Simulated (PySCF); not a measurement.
# C4H9BO: a tour of settings, part 2 of 2

PySCF 2.14.0. Atoms count from 0. Earlier steps stand in the parts before.

### 5 Nuclear shieldings: wB97X/pcSseg-1

What the job is given:

```
{"job": {"kind": "nmr", "xc": "wB97X", "basis": "pcSseg-1", "pop": false, "scf": {"level_shift": 0.1}}, "charge": 0, "multiplicity": 1}
C     -1.893774    -1.449781    -0.208811
C     -1.067781    -0.408300    -0.291692
C     -1.612114     0.973115    -0.526660
B      0.486928    -0.574748    -0.144982
O      1.222395     0.535035    -0.169105
C      2.616801     0.577694    -0.040768
H     -2.965483    -1.348148    -0.299614
H     -1.527210    -2.449368    -0.044348
H     -2.700491     0.982005    -0.534166
H     -1.248191     1.351942    -1.480769
H     -1.252315     1.648648     0.247091
H      0.980536    -1.643445    -0.011879
H      3.049109    -0.423450     0.047135
H      3.036157     1.077101    -0.918235
H      2.871019     1.159690     0.849238
```

Level: GIAO wB97X/pcSseg-1 NMR shielding, non-relativistic, gas phase.

The program printed:

```text
final grid: 115600 points
cycle   1  E = -257.7556745268  dE =  8.615e-01  |g| = 6.108e-01  |ddm| = 3.144e+00
cycle   2  E = -257.7859470894  dE = -3.027e-02  |g| = 5.610e-01  |ddm| = 6.564e-01
cycle   3  E = -257.8361504533  dE = -5.020e-02  |g| = 4.477e-02  |ddm| = 2.772e-01
cycle   4  E = -257.8368410677  dE = -6.906e-04  |g| = 1.771e-02  |ddm| = 7.306e-02
cycle   5  E = -257.8369398002  dE = -9.873e-05  |g| = 3.776e-03  |ddm| = 2.508e-02
cycle   6  E = -257.8369459484  dE = -6.148e-06  |g| = 1.125e-03  |ddm| = 8.454e-03
cycle   7  E = -257.8369465725  dE = -6.241e-07  |g| = 4.991e-04  |ddm| = 2.972e-03
cycle   8  E = -257.8369466678  dE = -9.534e-08  |g| = 1.196e-04  |ddm| = 9.845e-04
cycle   9  E = -257.8369466764  dE = -8.576e-09  |g| = 3.279e-05  |ddm| = 3.488e-04
cycle  10  E = -257.8369466772  dE = -8.254e-10  |g| = 1.188e-05  |ddm| = 8.956e-05
level shift removed, Fock matrix diagonalised once more
converged SCF energy = -257.8369466772

GIAO shielding tensors (ppm)
atom      isotropic    diamagn.    paramagn.     s11        s22        s33       span
  0 C       46.139     253.932    -207.792    -77.199     65.803    149.814    227.013
  1 C       32.748     260.831    -228.082    -88.279      6.457    180.066    268.346
  2 C      165.459     246.822     -81.364    152.012    158.475    185.888     33.876
  3 B       60.835     196.382    -135.546     44.935     49.829     87.742     42.808
  4 O      174.821     399.062    -224.240    -31.829    191.703    364.591    396.420
  5 C      127.472     241.096    -113.624     93.374    104.166    184.875     91.501
  6 H       25.518      31.020      -5.502     21.961     25.271     29.322      7.361
  7 H       25.914      32.088      -6.174     22.463     25.388     29.891      7.428
  8 H       30.196      30.501      -0.305     26.328     29.259     35.002      8.673
  9 H       29.883      30.363      -0.480     26.108     28.716     34.826      8.718
 10 H       29.725      31.199      -1.474     25.454     29.388     34.332      8.878
 11 H       26.796      33.314      -6.518     25.716     26.541     28.131      2.416
 12 H       27.653      28.296      -0.642     24.760     26.243     31.956      7.196
 13 H       27.476      27.549      -0.072     23.782     25.630     33.016      9.234
 14 H       27.482      27.982      -0.500     23.803     25.576     33.067      9.264
```

Wall time 29 s (1 thread of Arm Neoverse N1, shared host); peak memory 0.79 GiB.

Key values: δ C1 156.9, C0 143.5, C5 62.1, C2 24.2, H6 6.29, H7 5.90 ppm.

### 6 Excited states and response: OLYP/def2-SVPD

Settings changed since step 5:

```diff
@@ -1,2 +1,2 @@
-{"job": {"kind": "nmr", "xc": "wB97X", "basis": "pcSseg-1", "pop": false, "scf": {"level_shift": 0.1}}, "charge": 0, "multiplicity": 1}
+{"job": {"kind": "uv", "xc": "OLYP", "basis": "def2-SVPD", "nstates": 12, "ntriplets": 0, "tda": false, "max_iter": 1, "scf": {"level_shift": 2.0, "max_cycle": 75}}, "charge": 0, "multiplicity": 1}
 C     -1.893774    -1.449781    -0.208811
```

Method: TDDFT OLYP/def2-SVPD, vertical, gas phase, core orbitals frozen in the response.

The program printed:

```text
final grid: 115600 points
cycle   1  E = -257.3390962291  dE =  5.739e-01  |g| = 1.049e+00  |ddm| = 4.884e+00
cycle   2  E = -257.5687331875  dE = -2.296e-01  |g| = 4.157e-01  |ddm| = 1.733e+00
cycle   3  E = -257.6112958545  dE = -4.256e-02  |g| = 2.716e-01  |ddm| = 6.797e-01
cycle   4  E = -257.6294899230  dE = -1.819e-02  |g| = 1.929e-01  |ddm| = 3.849e-01
cycle   5  E = -257.6391459558  dE = -9.656e-03  |g| = 1.403e-01  |ddm| = 2.590e-01
cycle   6  E = -257.6442652986  dE = -5.119e-03  |g| = 1.069e-01  |ddm| = 1.944e-01
cycle   7  E = -257.6471680862  dE = -2.903e-03  |g| = 8.441e-02  |ddm| = 1.488e-01
cycle   8  E = -257.6489363348  dE = -1.768e-03  |g| = 6.816e-02  |ddm| = 1.163e-01
cycle   9  E = -257.6500693661  dE = -1.133e-03  |g| = 5.554e-02  |ddm| = 9.199e-02
cycle  10  E = -257.6508083410  dE = -7.390e-04  |g| = 4.580e-02  |ddm| = 7.590e-02
[... 55 cycles left out ...]
cycle  66  E = -257.6525228344  dE = -9.791e-10  |g| = 7.509e-05  |ddm| = 4.367e-05
cycle  67  E = -257.6525228352  dE = -7.892e-10  |g| = 6.742e-05  |ddm| = 3.902e-05
cycle  68  E = -257.6525228359  dE = -6.378e-10  |g| = 6.055e-05  |ddm| = 3.486e-05
cycle  69  E = -257.6525228364  dE = -5.116e-10  |g| = 5.436e-05  |ddm| = 3.114e-05
cycle  70  E = -257.6525228368  dE = -4.155e-10  |g| = 4.884e-05  |ddm| = 2.790e-05
cycle  71  E = -257.6525228371  dE = -3.333e-10  |g| = 4.389e-05  |ddm| = 2.485e-05
cycle  72  E = -257.6525228374  dE = -2.698e-10  |g| = 3.941e-05  |ddm| = 2.227e-05
cycle  73  E = -257.6525228376  dE = -2.182e-10  |g| = 3.539e-05  |ddm| = 1.992e-05
cycle  74  E = -257.6525228378  dE = -1.723e-10  |g| = 3.181e-05  |ddm| = 1.774e-05
cycle  75  E = -257.6525228379  dE = -1.431e-10  |g| = 2.858e-05  |ddm| = 1.588e-05
level shift removed, Fock matrix diagonalised once more
converged SCF energy = -257.6525228379

Static polarisability (au): isotropic 71.868, principal 50.539 69.894 95.172

Singlet excitations
state   eV       nm        f      main configurations
  1   5.3076    233.6   0.00008   H-1->L 0.99
  2   5.8595    211.6   0.00658   H->L+1 0.99
  3   6.2036    199.9   0.23821   H->L 0.68, H->L+3 0.21
  4   6.4073    193.5   0.00041   H-3->L 0.98
  5   6.4550    192.1   0.00254   H->L+2 0.99
  6   6.5081    190.5   0.00949   H-1->L+1 0.92
  7   6.9074    179.5   0.01340   H->L+4 0.88, H-4->L 0.10
  8   6.9133    179.3   0.00789   H-4->L 0.89, H->L+4 0.10
  9   7.0225    176.6   0.01591   H-1->L+2 0.72, H-2->L 0.22
 10   7.0578    175.7   0.00022   H->L+5 0.97
 11   7.1517    173.4   0.19686   H-2->L 0.55, H-1->L+2 0.27
 12   7.3752    168.1   0.00726   H-1->L+3 0.93
```

It took 3.2 min on 1 thread of Arm Neoverse N1, shared host; peak memory 0.57 GiB.

Why it failed: The SCF converged, but the response equations did not within 1 iteration. The remedy is to allow more iterations. Numbers from the part that failed are no properties of the molecule.

### 7 Run by run: NMR shifts

Shifts (ppm) of some atoms, chosen among heavy atoms and hydrogens apart, with basis size and wall time:

```csv
run,C1,C5,C2,H7,H11,B3,O4,functions,time
PBE0/pcSseg-1,157.8,62.7,25.0,5.96,5.10,41.3,180.4,147,25 s
wB97X/pcSseg-1,156.9,62.1,24.2,5.90,5.01,40.9,162.6,147,29 s
```

### 8 Outcome

What follows sums up all 2 parts.

| quantity | value |
| --- | --- |
| 13C shifts against TMS (PBE0/pcSseg-1) | 157.8, 143.4, 62.7, 25.0 ppm |
| 1H shifts against TMS (PBE0/pcSseg-1, means over atoms taken as alike) | 6.32, 5.96, 5.10, 4.31, 1.93 ppm |
| 11B shifts against BF3·OEt2 (PBE0/pcSseg-1) | 41.3 ppm |
| 17O shifts against H2O (PBE0/pcSseg-1) | 180.4 ppm |
| lowest singlet (PBE0/def2-SVPD) | 5.72 eV (217 nm), f = 0.002 |
| brightest single state of those computed | state 2, 6.04 eV, f = 0.317 |
| lowest triplet | 3.80 eV |
| largest coupling of the table (B3LYP/IGLO-II) | 1J(C,H) C0–H7, 151.2 Hz |
| range of the shift of O4 | 162.6 to 180.4 ppm |
| property runs in this session | 5, of which 1 failed and 0 gave unsound results |

What this shows: Single values in the summary come from the first sound run of each kind (PBE0/pcSseg-1; PBE0/def2-SVPD; B3LYP/IGLO-II), which need not be the best level. C1 (fully substituted alkene carbon) lies farthest downfield among carbon, at 157.8 ppm; an sp2 carbon of a C=C bond. At PBE0/pcSseg-1: The widest tensor belongs to O4: span 422 ppm, with a paramagnetic part of -243 ppm. The lowest singlet, at 5.72 eV, is HOMO−1→LUMO 0.98 and is weak; of the 6 states computed, the strongest absorption comes from state 2 at 6.04 eV. The lowest triplet lies 1.92 eV below the lowest singlet (triplets in Tamm-Dancoff, singlets in full TDDFT). In the run at B3LYP/IGLO-II, the largest coupling of the table is C0–H7, 151.2 Hz, of which the Fermi-contact term gives 150.5 Hz. Couplings across rotatable bonds belong to this one conformer; where others are populated, the observed values are averages. Across the 2 runs the shift of O4 moves most, between 162.6 (wB97X/pcSseg-1) and 180.4 ppm (PBE0/pcSseg-1).
